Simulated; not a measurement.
# Pd on graphene monolayer: molecular dynamics, part 2 of 3

Aim: see how the atoms of the slab or sheet move when hot. The start is relaxed first. Runs: 230 steps of 1 fs at constant energy, with velocities drawn for 1400 K; 300 steps of 1 fs under a Langevin thermostat at 1400 K. The slab cell is 3×3, 1 layer thick, and the adsorbate is set down on it by hand.

DFT PBE+D3(BJ), plane waves, PAW, scalar-relativistic, no spin polarisation. The steps go on from the part before.

**6. Frames and traces**

The trajectory, every 17 steps (energies from step 0); msd is the mean square displacement from the start, the centre of mass held:

```
time (fs)  T (K)  potential energy change (meV/atom)  total energy change (meV/atom)  height over the top layer (Å)  msd C (Å²)  msd Pd (Å²)
      0.0   1400                                 0.0                            0.00                           2.16       0.000        0.000
     17.0    390                               125.3                            1.59                           2.14       0.016        0.000
     34.0    890                                62.9                            0.42                           2.12       0.023        0.002
     51.0    620                                96.7                            1.23                           2.09       0.015        0.006
     68.0   1010                                48.4                            0.66                           2.07       0.005        0.010
     85.0    883                                63.9                            0.64                           2.09       0.015        0.008
    102.0    430                               120.1                            1.34                           2.13       0.024        0.007
    119.0   1056                                42.5                            0.46                           2.17       0.011        0.008
    136.0    553                               105.3                            1.56                           2.18       0.009        0.011
    153.0   1050                                43.1                            0.31                           2.19       0.017        0.014
    170.0    340                               131.4                            1.51                           2.21       0.026        0.016
    187.0    966                                53.8                            0.60                           2.23       0.012        0.019
    204.0    714                                85.3                            1.27                           2.23       0.010        0.018
    221.0    656                                92.0                            0.95                           2.21       0.022        0.015
    230.0    370                               127.6                            1.48                           2.19       0.024        0.013
```

time (fs), T (K) and a bar:
```
      0.0       1400 ##############################
     10.0        882 ################
     20.0        583 ########
     30.0        432 ###
     40.0        376 ##
     50.0        721 ###########
     60.0        934 #################
     70.0       1054 ####################
     80.0        631 #########
     90.0        514 ######
    100.0        395 ##
    110.0        517 ######
    120.0        998 ###################
    130.0       1030 ####################
    140.0        922 #################
    150.0        724 ###########
    160.0        308 
    170.0        340 #
    180.0        731 ############
    190.0        894 ################
    200.0       1023 ####################
    210.0        845 ###############
    220.0        584 ########
    230.0        370 ##
```

Maxima of the velocity power spectrum (cm⁻¹, relative height; resolution about 290 cm⁻¹): 250 (33), 540 (28), 1020 (26), 1410 (100).

**7. Snapshots as a file**

Positions (Å) and forces (eV/Å):

```xyz
19
Lattice="7.398 0.000 0.000 -3.699 6.407 0.000 0.000 0.000 12.000" Properties=species:S:1:pos:R:3:forces:R:3 pbc="T T T" time_fs=46.0 T=790 dE=1.4338
C    -0.029    0.103    1.081    1.994   -0.386   -0.066
C     1.254    0.798    0.974   -0.642   -1.998    0.361
C    -1.201    2.210    0.878   -0.924    0.537    0.222
C     0.046    2.869    0.832   -1.766    2.043    0.244
C    -2.509    4.282    1.169   -0.149    1.137   -0.722
C    -1.281    4.977    1.153    1.463   -0.982   -0.384
C     2.417   -0.019    1.142    0.083    2.071   -0.564
C     3.615    0.730    1.124    1.670   -1.479    0.052
C     1.246    2.181    0.816    3.011    0.260    0.175
C     2.526    2.893    0.846   -2.395    0.652    0.838
C     0.013    4.277    0.985   -0.525    1.966    0.376
C     1.243    5.088    1.042   -0.790   -1.639   -0.383
C     4.909    0.099    1.160    0.172   -1.590   -0.752
C     6.173    0.798    1.003   -2.481    0.504    0.710
C     3.661    2.086    1.004    1.597    4.204   -0.444
C     4.953    2.888    0.990   -1.384   -1.233    0.347
C     2.492    4.379    0.969   -2.123   -1.763   -0.213
C     3.630    5.106    1.152    3.272   -2.407   -0.163
Pd   -0.562    0.383    3.099   -0.083    0.100    0.365
19
Lattice="7.398 0.000 0.000 -3.699 6.407 0.000 0.000 0.000 12.000" Properties=species:S:1:pos:R:3:forces:R:3 pbc="T T T" time_fs=92.0 T=700 dE=1.6479
C    -0.024    0.049    1.041    1.093    0.047    0.011
C     1.245    0.773    1.091   -1.071   -0.786   -0.326
C    -1.295    2.222    1.203    2.474   -0.743   -0.772
C     0.033    2.912    1.168   -4.447    1.123   -0.505
C    -2.440    4.255    0.870   -3.895    4.438   -0.041
C    -1.297    5.063    0.818    3.289   -3.877    0.535
C     2.470   -0.018    0.885   -1.228    5.875    0.442
C     3.699    0.778    0.878   -1.158   -1.829    0.888
C     1.187    2.206    1.203    3.563   -0.859   -0.700
C     2.487    2.944    1.134   -2.640   -1.820   -0.095
C    -0.011    4.365    0.953   -1.607   -2.522    0.278
C     1.181    5.003    0.955    1.695    2.172   -0.249
C     4.875    0.019    0.897    1.072    1.751    0.513
C     6.113    0.790    1.113    0.044   -0.889   -0.099
C     3.661    2.196    1.091    1.028    0.190   -0.870
C     4.885    2.928    1.055    0.815   -3.050    0.426
C     2.451    4.327    1.029    0.335   -0.098   -0.423
C     3.685    4.989    0.862    0.701    1.011    0.860
Pd   -0.533    0.376    3.107   -0.062   -0.135    0.125
19
Lattice="7.398 0.000 0.000 -3.699 6.407 0.000 0.000 0.000 12.000" Properties=species:S:1:pos:R:3:forces:R:3 pbc="T T T" time_fs=138.0 T=713 dE=1.6204
C    -0.041   -0.005    1.103    2.193    2.334   -0.107
C     1.220    0.790    0.980   -1.607   -0.933    0.262
C    -1.332    2.173    0.957    3.129    0.236    0.221
C    -0.063    2.888    0.917   -2.782    2.077    0.034
C    -2.407    4.343    1.017   -4.541    1.762   -0.261
C    -1.303    5.141    1.068    4.005   -3.530   -0.826
C     2.444    0.118    1.007    0.539    1.753   -0.167
C     3.715    0.858    0.946   -0.668   -4.166    0.534
C     1.096    2.195    0.879    5.478   -1.011    0.248
C     2.410    2.858    0.884   -1.751    1.597    0.026
C    -0.012    4.323    0.948   -2.839    0.300    0.403
C     1.196    5.001    0.954    0.714    1.724   -0.200
C     4.941    0.055    1.010   -2.204   -1.006   -0.038
C     6.155    0.708    1.101   -1.806    2.635   -0.319
C     3.652    2.207    0.937    1.277    2.046   -0.474
C     4.942    2.956    0.912   -1.905   -1.908    0.624
C     2.419    4.304    0.912    0.037   -0.509    0.206
C     3.620    5.046    1.016    2.777   -3.442    0.019
Pd   -0.505    0.359    3.185   -0.048    0.041   -0.183
19
Lattice="7.398 0.000 0.000 -3.699 6.407 0.000 0.000 0.000 12.000" Properties=species:S:1:pos:R:3:forces:R:3 pbc="T T T" time_fs=184.0 T=642 dE=1.7892
C    -0.053    0.026    1.126    1.571    3.126    0.222
C     1.230    0.816    0.959   -2.073   -2.188    0.221
C    -1.276    2.206    0.888    0.676   -0.592    0.549
C    -0.045    2.866    0.829   -2.284    3.356   -0.565
C    -2.456    4.304    1.020   -3.406    3.575    0.105
C    -1.311    5.105    0.998    3.419   -4.316   -0.776
C     2.444    0.050    0.990   -0.595    3.576    0.154
C     3.656    0.793    1.032    0.324   -1.858   -0.192
C     1.118    2.190    0.794    5.688   -0.784    0.312
C     2.465    2.900    0.782   -2.838   -0.070    0.442
C    -0.011    4.342    0.819   -3.859   -0.645    1.105
C     1.148    5.040    0.946    3.285    0.788   -0.284
C     4.881    0.059    1.117   -0.142   -0.463   -0.727
C     6.141    0.766    1.111   -1.545    0.794    0.150
C     3.625    2.177    0.923    2.473    2.203   -0.238
C     4.933    2.966    0.902   -1.999   -3.694    0.410
C     2.458    4.320    0.873   -2.694    0.442    0.412
C     3.582    5.059    1.107    4.066   -3.265   -0.844
Pd   -0.491    0.356    3.223   -0.068    0.016   -0.453
19
Lattice="7.398 0.000 0.000 -3.699 6.407 0.000 0.000 0.000 12.000" Properties=species:S:1:pos:R:3:forces:R:3 pbc="T T T" time_fs=230.0 T=370 dE=2.4236
C    -0.057    0.056    1.015    1.024    2.343    0.884
C     1.260    0.764    1.068   -3.023    0.360   -0.626
C    -1.313    2.253    1.149    3.861   -2.296   -0.107
C     0.068    2.920    1.147   -4.466    1.184   -1.145
C    -2.493    4.229    0.801   -2.693    5.463    0.335
C    -1.343    5.013    0.766    3.519   -2.320    0.226
C     2.371   -0.030    0.815    2.004    3.593    0.535
C     3.666    0.759    0.831   -2.572   -0.767    0.600
C     1.234    2.229    1.132    2.131   -1.378    0.085
C     2.508    2.973    1.101   -3.649   -2.213   -0.412
C     0.022    4.356    0.888   -5.618   -3.309    0.685
C     1.140    5.026    0.938    5.453    2.823   -0.792
C     4.856    0.063    0.831    0.915    0.111    1.124
C     6.066    0.807    1.111    1.175   -0.639   -0.242
C     3.611    2.159    1.044    3.677    0.566   -0.807
C     4.897    2.894    1.014   -2.100   -1.778   -0.008
C     2.440    4.345    0.984   -0.820    1.441   -0.050
C     3.646    5.083    0.853    1.280   -3.161    0.414
Pd   -0.496    0.365    3.192   -0.100   -0.023   -0.698
```

On run 1: The temperature starts at 1400 K and averages 705 K in the second half, where it ranges from 293 to 1056 K; a mean near half the start is what vibrations about a minimum give, since they share energy equally between motion and strain. The total energy strays from its start by at most 1.94 meV/atom, 2.3 % of the mean kinetic energy, fair for a step of 1 fs. No atom gets farther than 0.34 Å from its start, with the drift of the whole removed, against a typical distance of 1.4 Å between sites at the start.

**8. Run 2**

300 steps of 1 fs under a Langevin thermostat at 1400 K, starting from the last frame of an earlier run, with new velocities.

input.yaml reads:

```yaml
accuracy: low
crystal:
  lattice:
    - [7.398, 0.0, 0.0]
    - [-3.699, 6.406856, 0.0]
    - [0.0, 0.0, 12.0]
  atoms:
    - { symbol: C, position: [-0.00331742, 0.0086935, 0.08456832] }
    - { symbol: C, position: [0.22998673, 0.11929777, 0.08900802] }
    - { symbol: C, position: [-0.00169337, 0.3516503, 0.09576719] }
    - { symbol: C, position: [0.23705944, 0.45582697, 0.09559682] }
    - { symbol: C, position: [-0.00700383, 0.66004619, 0.06679148] }
    - { symbol: C, position: [0.20972914, 0.78246466, 0.06386925] }
    - { symbol: C, position: [0.3181752, -0.00467107, 0.06791363] }
    - { symbol: C, position: [0.5547054, 0.11845817, 0.06926117] }
    - { symbol: C, position: [0.34074507, 0.34788588, 0.09430717] }
    - { symbol: C, position: [0.5710164, 0.46396786, 0.09172753] }
    - { symbol: C, position: [0.34293134, 0.67996759, 0.07397359] }
    - { symbol: C, position: [0.54625699, 0.78444262, 0.07818747] }
    - { symbol: C, position: [0.66122006, 0.0097857, 0.06926571] }
    - { symbol: C, position: [0.88292884, 0.12597846, 0.0925509] }
    - { symbol: C, position: [0.65650944, 0.33692793, 0.0870444] }
    - { symbol: C, position: [0.88782584, 0.45176981, 0.0845291] }
    - { symbol: C, position: [0.66891883, 0.67819001, 0.08199554] }
    - { symbol: C, position: [0.88945906, 0.79335578, 0.07105388] }
    - { symbol: Pd, position: [-0.03853407, 0.05703337, 0.26603676] }
basis:
  ecutwfc: 420.0
kpoints:
  mp_grid: { grid: [2, 2, 1] }
hamiltonian:
  xc: pbe
  dispersion: d3bj
scf:
  occupations: { method: fermi_dirac, width: 0.02 }
  lower_state_search: "off"
md:
  timestep: 1
  n_steps: 300
  ensemble: nvt_langevin
  temperature: 1400.0
  initial_velocities: maxwell_boltzmann
  seed: 43727
  friction: 0.01
```

On the command line:

```bash
$ dft run input.yaml --threads 1 --pin off --max-ram 3072MiB --backend cpu --events-out ev --progress --plain --runs-dir out
```

The log of the run, cut to the lines that bear on the results:

```text
Warning: md: disabling space-group detection — thermal motion breaks the input geometry's symmetry, so no spatial operation reduces the k-mesh or symmetrises the density; time reversal is kept, so that k and −k are solved as one point where they differ and the mesh holds both, and exact [...]
Warning: RAYON_NUM_THREADS=1 ignored (pool sized by the plan → 1); use --threads N
[...]
Pseudopotentials: kind: paw
Pseudopotential: C, paw, valence charge 4, recommended cutoff 420 eV (normal), C.paw
Pseudopotential: Pd, paw, valence charge 18, recommended cutoff 420 eV (normal), Pd.paw
[...]
md step     4: t =     4.00 fs  T =  1791.1 K  F+E_penalty+E_count = -11487.04685300 eV  E_kin = 4.398746 eV  (10 SCF iters, 3 dispersion substeps)
[...]
md step     8: t =     8.00 fs  T =  1239.4 K  F+E_penalty+E_count = -11485.82692177 eV  E_kin = 3.043866 eV  (6 SCF iters, 3 dispersion substeps)
[...]
md step    12: t =    12.00 fs  T =  1061.9 K  F+E_penalty+E_count = -11485.71078434 eV  E_kin = 2.608009 eV  (6 SCF iters, 3 dispersion substeps)
[...]
md step    15: t =    15.00 fs  T =  1107.0 K  F+E_penalty+E_count = -11485.91948522 eV  E_kin = 2.718746 eV  (10 SCF iters, 3 dispersion substeps)
md step    16: t =    16.00 fs  T =  1099.0 K  F+E_penalty+E_count = -11486.05813011 eV  E_kin = 2.698965 eV  (11 SCF iters, 3 dispersion substeps)
```

**9. The output, continued: dynamics from the last frame of the run before**

The log, continued, cut to the lines that bear on the results:

```text
md step    17: t =    17.00 fs  T =  1172.9 K  F+E_penalty+E_count = -11486.20363829 eV  E_kin = 2.880601 eV  (7 SCF iters, 3 dispersion substeps)
[...]
md step    32: t =    32.00 fs  T =  1533.9 K  F+E_penalty+E_count = -11486.27772573 eV  E_kin = 3.767050 eV  (8 SCF iters, 3 dispersion substeps)
[...]
  atom   3  C     -1.04104719     1.63086629    -0.08286855
  atom   4  C     -0.92241184     1.98130503     0.61186035
  atom   5  C     -0.99499944    -0.11227633    -1.48940092
  atom   6  C      2.03995982     2.39579098    -1.07857341
  atom   7  C      2.33898753    -0.44037393     1.25701509
  atom   8  C     -2.36107776    -2.59073494    -0.13289190
[...]
--- MD trajectory: 300 steps, t = 0.0 → 300.0 fs ---
  final state: T = 1252.8 K   F+E_penalty+E_count = -11485.29524309 eV   E_kin = 3.076717 eV
```

Run time: 19 min. Hardware: 1 thread of Intel Xeon 6975P-C (Granite Rapids), shared host; peak memory 0.88 GiB.

**10. The trajectory**

The trajectory, every 22 steps (energies from step 0); msd is the mean square displacement from the start, the centre of mass held:

```
time (fs)  T (K)  potential energy change (meV/atom)  height over the top layer (Å)  msd Pd (Å²)  msd C (Å²)
      0.0   1326                                 0.0                           2.19        0.000       0.000
     22.0   1097                                25.1                           2.15        0.026       0.043
     44.0   1196                                 1.9                           2.09        0.137       0.078
     66.0   1007                                17.0                           2.04        0.232       0.108
     88.0   1271                                -6.9                           2.14        0.270       0.104
    110.0   1083                                71.2                           2.33        0.252       0.113
    132.0   1412                                35.2                           2.42        0.271       0.098
    154.0   1553                                60.0                           2.45        0.335       0.112
    176.0   1664                                74.1                           2.42        0.388       0.135
    198.0   1846                                49.5                           2.38        0.382       0.147
    220.0   1425                                62.8                           2.27        0.317       0.127
    242.0   1330                                92.1                           2.21        0.328       0.126
    264.0   1316                                78.3                           2.15        0.412       0.152
    286.0   1673                                33.1                           2.18        0.477       0.160
    300.0   1253                                52.4                           2.21        0.539       0.174
```

time (fs), T (K) and a bar:
```
      0.0       1326 ###########
     13.0       1049 ###
     26.0       1404 #############
     39.0       1274 #########
     52.0       1187 #######
     65.0        917 
     78.0       1034 ###
     91.0       1548 ################
    104.0       1159 ######
    117.0       1626 ##################
    130.0       1371 ############
    143.0       1251 #########
    157.0       1574 #################
    170.0       1020 ###
    183.0       2080 ##############################
    196.0       1750 #####################
    209.0       1627 ##################
    222.0       1528 ################
    235.0       1310 ##########
    248.0       1703 ####################
    261.0       1380 ############
    274.0       1343 ###########
    287.0       1571 #################
    300.0       1253 #########
```

Maxima of the velocity power spectrum (cm⁻¹, relative height; resolution about 220 cm⁻¹): 190 (40), 470 (54), 750 (71), 1000 (40), 1420 (100).

[end of part 2 of 3]
